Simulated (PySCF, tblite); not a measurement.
# C3H11ClGeSi: geometry, infrared bands and NMR shifts

Wanted: the infrared bands and NMR shifts of C3H11ClGeSi (`C[CH2][GeH2][SiH2]CCl`), by calculation.

The runs use tblite 0.8.0 and PySCF 2.14.0, with density-fitted response routines of our own; the level of theory stands in each step. All values are computed, except where a source is named. Atoms are numbered from 0 throughout.

## Step 1: Starting geometry

17 atoms, charge 0, multiplicity 1; geometry from: force field or distance geometry start.

Bonds of the start (Å): C0–C1 1.53, C1–Ge2 1.93, Ge2–Si3 2.32, Si3–C4 1.88, C4–Cl5 1.77, C0–H6 1.11, C0–H7 1.11, C0–H8 1.11, C1–H9 1.12, C1–H10 1.12, Ge2–H11 1.54, Ge2–H12 1.56, Si3–H13 1.46, Si3–H14 1.46, C4–H15 1.11, C4–H16 1.11.

## Step 2: Optimising the geometry with GFN2-xTB

Job settings and geometry (Å):

```
{"job": {"kind": "relax", "xc": "GFN2-xTB", "basis": "xTB"}, "charge": 0, "multiplicity": 1}
C      2.145200    -0.616100    -0.253400
C      1.416000     0.191800     0.815700
Ge     0.182700     1.451000     0.029600
Si    -1.452300     0.311500    -1.160700
C     -2.156300    -1.054000    -0.071800
Cl    -2.938900    -0.341400     1.349800
H      1.405100    -1.200000    -0.847200
H      2.863000    -1.308300     0.225200
H      2.698200     0.064900    -0.929200
H      2.160600     0.746500     1.434100
H      0.856500    -0.502400     1.490500
H      0.930800     2.406300    -0.926500
H     -0.509900     2.275400     1.163300
H     -2.517300     1.227900    -1.557000
H     -0.846400    -0.287900    -2.346100
H     -2.907900    -1.627300    -0.646600
H     -1.336000    -1.725900     0.245500
```

Started as:

```sh
OMP_NUM_THREADS=1 python probes_run.py task.json out
```

The driver reads the jobs from task.json and runs them one after another.

What it wrote:

```text
step      E/eV     max force
  0    -550.06776    1.291
  1    -550.16005    0.605
  2    -550.20366    0.413
  3    -550.22366    0.406
  4    -550.24308    0.362
  5    -550.25459    0.305
  6    -550.26499    0.370
  7    -550.27454    0.398
  8    -550.28330    0.249
  9    -550.28838    0.174
 10    -550.29137    0.131
 11    -550.29357    0.181
 12    -550.29574    0.152
 13    -550.29739    0.097
 14    -550.29836    0.059
 15    -550.29908    0.085
 16    -550.29990    0.092
 17    -550.30075    0.078
 18    -550.30151    0.069
 19    -550.30222    0.071
 20    -550.30306    0.103
 21    -550.30410    0.127
 22    -550.30517    0.129
 23    -550.30602    0.086
 24    -550.30666    0.061
 25    -550.30722    0.070
 26    -550.30776    0.076
 27    -550.30837    0.080
 28    -550.30914    0.090
 29    -550.31010    0.099
 30    -550.31115    0.097
 31    -550.31213    0.096
 32    -550.31297    0.066
 33    -550.31385    0.108
 34    -550.31487    0.133
 35    -550.31579    0.108
 36    -550.31645    0.050
 37    -550.31695    0.048
 38    -550.31754    0.082
 39    -550.31839    0.125
 40    -550.31948    0.125
 41    -550.32060    0.089
 42    -550.32161    0.090
 43    -550.32252    0.084
 44    -550.32328    0.088
 45    -550.32383    0.090
 46    -550.32447    0.063
 47    -550.32508    0.059
 48    -550.32554    0.078
 49    -550.32625    0.069
 50    -550.32689    0.071
 51    -550.32748    0.064
 52    -550.32792    0.046
 53    -550.32836    0.046
 54    -550.32883    0.065
 55    -550.32925    0.055
 56    -550.32959    0.057
 57    -550.32990    0.048
 58    -550.33026    0.056
 59    -550.33077    0.074
 60    -550.33147    0.096
 61    -550.33210    0.087
 62    -550.33246    0.046
 63    -550.33267    0.042
 64    -550.33289    0.038
 65    -550.33319    0.068
 66    -550.33347    0.068
 67    -550.33362    0.039
 68    -550.33375    0.023
 69    -550.33381    0.016
 70    -550.33387    0.025
 71    -550.33395    0.028
 72    -550.33402    0.020
 73    -550.33407    0.015
 74    -550.33412    0.018
 75    -550.33417    0.026
 76    -550.33423    0.027
 77    -550.33428    0.018
 78    -550.33432    0.012
 79    -550.33436    0.015
 80    -550.33440    0.023
 81    -550.33446    0.025
 82    -550.33451    0.017
 83    -550.33454    0.014
 84    -550.33455    0.010
```

Relaxation path: (not every step is listed)

```
step  energy from step 0 (eV)  largest force (eV/Å)
   0                   0.0000                1.2911
   1                  -0.0923                0.6050
   2                  -0.1359                0.4127
   3                  -0.1559                0.4063
   4                  -0.1753                0.3618
   5                  -0.1868                0.3052
   6                  -0.1972                0.3698
   7                  -0.2068                0.3978
   8                  -0.2155                0.2495
  15                  -0.2313                0.0849
  22                  -0.2374                0.1286
  29                  -0.2423                0.0992
  36                  -0.2487                0.0502
  43                  -0.2548                0.0845
  50                  -0.2591                0.0711
  57                  -0.2621                0.0479
  64                  -0.2651                0.0380
  71                  -0.2662                0.0285
  78                  -0.2666                0.0123
  79                  -0.2666                0.0151
  80                  -0.2666                0.0229
  81                  -0.2667                0.0249
  82                  -0.2668                0.0166
  83                  -0.2668                0.0136
  84                  -0.2668                0.0097
```

Close pairs (by a distance rule), those that changed most:

| bond | before (Å) | after (Å) | change (Å) |
| --- | --- | --- | --- |
| C1–Ge2 | 1.930 | 1.989 | +0.059 |
| Ge2–H12 | 1.564 | 1.508 | -0.056 |
| Si3–C4 | 1.883 | 1.917 | +0.034 |
| Ge2–H11 | 1.545 | 1.516 | -0.029 |
| C1–H10 | 1.118 | 1.091 | -0.028 |
| C1–H9 | 1.116 | 1.091 | -0.024 |
| C0–H6 | 1.114 | 1.090 | -0.024 |
| Ge2–Si3 | 2.321 | 2.345 | +0.024 |

The next job starts from the end point, and lists it.

## Step 3: Infrared spectrum with GFN2-xTB

Job settings and geometry (Å):

```
{"job": {"kind": "ir", "xc": "GFN2-xTB", "basis": "xTB"}, "charge": 0, "multiplicity": 1}
C      2.136597    -0.625622    -0.161168
C      1.425616     0.228682     0.879685
Ge     0.095860     1.445278     0.038992
Si    -1.474616     0.330854    -1.299408
C     -2.154629    -1.074929    -0.187641
Cl    -2.202824    -0.448847     1.482026
H      1.423206    -1.245256    -0.704538
H      2.872174    -1.281051     0.303732
H      2.652409     0.006550    -0.882492
H      2.157777     0.817510     1.434579
H      0.924254    -0.414160     1.604008
H      0.888758     2.438546    -0.786861
H     -0.505939     2.323247     1.107163
H     -2.618281     1.159346    -1.688038
H     -0.944754    -0.307824    -2.510503
H     -3.164251    -1.383716    -0.442166
H     -1.518353    -1.956578    -0.172027
```

What it wrote:

```text
mode    cm-1     km/mol
  1      36.0      0.30
  2      49.5      1.55
  3      62.8      0.06
  4      81.5      0.34
  5     118.7      1.89
  6     215.0      3.48
  7     216.0      1.21
  8     249.5      2.51
  9     357.2     39.90
 10     361.3     17.92
 11     422.2      4.11
 12     538.4     12.67
 13     544.6     14.30
 14     607.8     22.58
 15     613.0    285.31
 16     636.3    120.55
 17     696.5    125.58
 18     735.0    238.73
 19     746.4    165.09
 20     749.4     30.15
 21     786.1    134.61
 22     876.0    185.85
 23     967.9     24.64
 24    1006.1      8.23
 25    1068.1      5.78
 26    1084.8      5.01
 27    1178.9      0.22
 28    1232.3      8.27
 29    1254.2      3.13
 30    1415.5      2.04
 31    1437.3      5.54
 32    1469.3      1.35
 33    1501.8      1.33
 34    1506.9      3.25
 35    1884.5    390.45
 36    1955.7    515.12
 37    2210.7    373.86
 38    2240.4    252.57
 39    2957.3     40.03
 40    2974.6     30.02
 41    2992.8     12.69
 42    2997.0     59.77
 43    3006.1     51.55
 44    3008.7      4.94
 45    3015.1     25.87
```

Which atoms move in the most intense modes:

```csv
cm⁻¹,km/mol,atoms
613,285.3,"H13 36 %, H11 22 %, H12 14 %"
735,238.7,"H15 21 %, C4 18 %, H16 17 %, H13 11 %"
746,165.1,"C4 17 %, H13 12 %, Si3 10 %"
876,185.8,"H12 49 %, H11 47 %"
1884,390.4,"H11 75 %, H12 24 %"
1956,515.1,"H12 75 %, H11 24 %"
2211,373.9,H14 96 %
2240,252.6,H13 96 %
```

## Step 4: Shielding tensors: PBE0/pcSseg-1

The job, as its differences from that of step 3:

```diff
@@ -1,2 +1,2 @@
-{"job": {"kind": "ir", "xc": "GFN2-xTB", "basis": "xTB"}, "charge": 0, "multiplicity": 1}
+{"job": {"kind": "nmr", "xc": "PBE0", "basis": "pcSseg-1"}, "charge": 0, "multiplicity": 1}
 C      2.136597    -0.625622    -0.161168
```

Level: GIAO PBE0/pcSseg-1 NMR shielding, non-relativistic, gas phase.

What it wrote:

```text
coarse grid: 62880 points
cycle   1  E = -2946.6137898275  dE = -4.381e-01  |g| = 8.900e-01  |ddm| = 3.682e+00
cycle   2  E = -2946.5886483235  dE =  2.514e-02  |g| = 8.994e-01  |ddm| = 9.880e-01
cycle   3  E = -2946.6798828849  dE = -9.123e-02  |g| = 9.978e-02  |ddm| = 6.321e-01
cycle   4  E = -2946.6817333042  dE = -1.850e-03  |g| = 3.389e-02  |ddm| = 1.125e-01
cycle   5  E = -2946.6820188851  dE = -2.856e-04  |g| = 5.463e-03  |ddm| = 3.311e-02
cycle   6  E = -2946.6820251460  dE = -6.261e-06  |g| = 1.321e-03  |ddm| = 7.020e-03
final grid: 129432 points
cycle   7  E = -2946.6820237457  dE = -4.501e-08  |g| = 1.435e-03  |ddm| = 3.710e-03
cycle   8  E = -2946.6820236184  dE =  1.273e-07  |g| = 1.758e-03  |ddm| = 3.423e-03
cycle   9  E = -2946.6820242121  dE = -5.937e-07  |g| = 1.351e-04  |ddm| = 1.670e-03
cycle  10  E = -2946.6820242163  dE = -4.185e-09  |g| = 2.332e-05  |ddm| = 1.832e-04
cycle  11  E = -2946.6820242164  dE = -1.291e-10  |g| = 3.364e-06  |ddm| = 2.114e-05
converged SCF energy = -2946.6820242164

GIAO shielding tensors (ppm)
atom      isotropic    diamagn.    paramagn.     s11        s22        s33       span
  0 C      171.385     247.896     -76.511    162.229    165.343    186.582     24.353
  1 C      176.996     250.256     -73.260    171.408    175.324    184.256     12.848
  2 Ge    1582.724    2757.280   -1174.556   1497.965   1522.736   1727.472    229.507
  3 Si     404.404     879.318    -474.914    334.980    415.423    462.809    127.829
  4 C      157.988     252.654     -94.666    133.254    143.738    196.971     63.717
  5 Cl     879.813    1148.229    -268.416    746.703    847.718   1045.019    298.316
  6 H       30.727      31.566      -0.839     25.100     31.426     35.656     10.557
  7 H       30.118      28.491       1.628     24.903     26.772     38.681     13.778
  8 H       30.528      30.000       0.529     25.734     28.890     36.960     11.226
  9 H       30.508      30.365       0.143     24.895     28.326     38.305     13.411
 10 H       30.311      31.864      -1.552     25.070     29.738     36.126     11.056
 11 H       28.288      30.163      -1.875     21.522     23.044     40.299     18.777
 12 H       27.629      30.004      -2.375     20.937     22.766     39.183     18.245
 13 H       27.400      28.343      -0.943     23.307     25.376     33.516     10.208
 14 H       27.273      28.372      -1.099     23.566     24.852     33.402      9.836
 15 H       28.489      28.391       0.098     22.472     26.659     36.337     13.865
 16 H       28.653      31.007      -2.354     24.377     26.265     35.317     10.940
```

Wall time 80 s (1 thread of Arm Neoverse N1, shared host); peak memory 1 GiB.

The references, computed at this level on geometries of the same kind, shield at (ppm): 1H TMS 31.72, 13C TMS 186.9, 29Si TMS 349.2, 73Ge GeMe4 1331, 35Cl HCl 950. Their shielding less the atom's gives the shift. The references are single molecules in the gas phase. Atoms listed in one row are averaged.

| atoms | environment | σ (ppm) | δ (ppm) |
| --- | --- | --- | --- |
| C4 | sp3 CH2 bonded to Cl and Si | 158.0 | 28.9 |
| C0 | methyl carbon | 171.4 | 15.5 |
| C1 | sp3 CH2 bonded to Ge | 177.0 | 9.9 |
| H13, H14 | hydrogen on a silicon bonded to C, Ge | 27.34 | 4.38 |
| H11, H12 | hydrogen on a germanium bonded to C, Si | 27.96 | 3.76 |
| H15, H16 | hydrogen on an sp3 CH2 bonded to Cl and Si | 28.57 | 3.15 |
| H9, H10 | hydrogen on an sp3 CH2 bonded to Ge | 30.41 | 1.31 |
| H6, H7, H8 | hydrogen on a methyl carbon | 30.46 | 1.26 |
| Ge2 | germanium bonded to C, Si, 2 H | 1583 | -252 |
| Si3 | silicon bonded to C, Ge, 2 H | 404.4 | -55.2 |
| Cl5 | chlorine bonded to C | 880 | 70 |

The run also stored atomic charges by several schemes (e):

```
atoms  Mulliken    IAO  Hirshfeld  ESP fit
   C0     -0.28  -0.41      -0.12    -0.26
   C1     -0.50  -0.47      -0.14     0.17
  Ge2     -0.04   0.33       0.22     0.00
  Si3      0.53   0.47       0.24     0.39
   C4     -0.49  -0.52      -0.12    -0.40
  Cl5     -0.16  -0.09      -0.04    -0.13
```

Mayer bond orders: C0–C1 1.03, C1–Ge2 0.95, Ge2–Si3 0.90, Si3–C4 0.84, C4–Cl5 0.95.

The fields below are evaluated on a grid from the run's orbitals.

Frontier orbitals at PBE0/pcSseg-1, with the share of their density that lies nearest to each atom:

```
orbital  energy (eV)                                       lies on
   HOMO        -8.06                   Cl5 23 %; C1 17 %; Ge2 14 %
   LUMO        -0.18  Si3 17 %; H13, H14 about 12 % each; Cl5 11 %
```

ELF in a plane through or near 5 of the atoms.

Ten even steps from ' ' (0.00) to '@' (1.00):
```
                                                        
                                                        
                                                        
                                                        
            ..::..              ==##++..                
          **@@@@%%::  ..      ==@@@@@@**  ....          
        ..@@@@@@@@++::--::    ++@@@@@@##--##%%++        
        ..%%@@@@@@++==--..    ..##@@%%++%%@@@@@@::      
          ..==++**####--        --##==..%%@@@@@@..      
              ..**@@%%++::..  ..--%%@@%%******--        
              ..==++**##**==++**++==****::              
            ..--====####::::::##%%--::::..              
              ......--::**++==--##++::==++==::          
                    --::--++::--==::..--****--          
                  ..==++--::----..      ----..          
                  ..----::::::..                        
                    ..........                          
                                                        
                                                        
                                                        
```
The map spans 11.8 Å across and 9.9 Å up, centred on the molecule. Atoms in the plane (x, y in Å): Ge2 (-0.3, -1.4), C4 (2.2, 0.9), H7 (-2.8, 1.6), H15 (3.3, 1.1), H16 (1.7, 1.8).

log10 of the density (e/Å³) in the same plane.

Ten even steps from ' ' (-4.0) to '@' (2.5):
```
                                                        
                                                        
                                                        
            ............      ....::::......            
        ....::::::::::::......::--------::::..          
        ::--======------::::::--==++++==------::..      
      ..::--==++++======--::::--++****++======--::      
      ..::==++****++++====------++********++++==::..    
      ..::--==++******++==----==++++******++++--::..    
      ..::----==++****++========++++****++++==--::..    
        ..::--==++****++++++++++++++++++====--::..      
        ..::--==++++++++****++++++++++====----::..      
        ..::::--====++++%%@@##++++========----::..      
          ....::----==++**##**++======------::::..      
            ..::::--==++++++++====--------::::..        
              ..::----========----::::::::....          
              ....::------------::::........            
                ....::::::::::::....                    
                    ............                        
                                                        
```
The map spans 11.8 Å across and 9.9 Å up, centred on the molecule. Atoms in the plane (x, y in Å): Ge2 (-0.3, -1.4), C4 (2.2, 0.9), H7 (-2.8, 1.6), H15 (3.3, 1.1), H16 (1.7, 1.8).

On the surface of density 0.002 e/bohr³ the electrostatic potential runs from -0.65 V near Cl5 to 1.10 V near H16.

## Step 5: Outcome

```
                                                              quantity                             value
                             strongest single infrared mode (GFN2-xTB)             1956 cm⁻¹, 515 km/mol
                                          zero-point energy (GFN2-xTB)                     77.3 kcal/mol
                                13C shifts against TMS (PBE0/pcSseg-1)               28.9, 15.5, 9.9 ppm
1H shifts against TMS (PBE0/pcSseg-1, means over atoms taken as alike)  4.38, 3.76, 3.15, 1.31, 1.26 ppm
                             73Ge shifts against GeMe4 (PBE0/pcSseg-1)                          -252 ppm
                               29Si shifts against TMS (PBE0/pcSseg-1)                         -55.2 ppm
                               35Cl shifts against HCl (PBE0/pcSseg-1)                            70 ppm
                                 surface potential, least and greatest                -0.65 V and 1.10 V
```

What this shows: Relaxing lowered the energy by 0.267 eV in 84 steps; the close pair that moved most is C1–Ge2, from 1.930 to 1.989 Å. No mode is imaginary among the 45: a minimum at this level. The strongest single mode, at 1956 cm⁻¹, moves mainly H12. Unscaled tight-binding wavenumbers are off by several per cent, some by more. Its intensities can rank the bands wrongly. The most deshielded carbon is C4 (sp3 CH2 bonded to Cl and Si), at 28.9 ppm: deshielded by the electronegative neighbour. At PBE0/pcSseg-1: The largest span, 298 ppm, is at Cl5, where the paramagnetic term is -268 ppm. Spin-orbit coupling is left out, which matters for shieldings and couplings at and beside the heavy atoms.
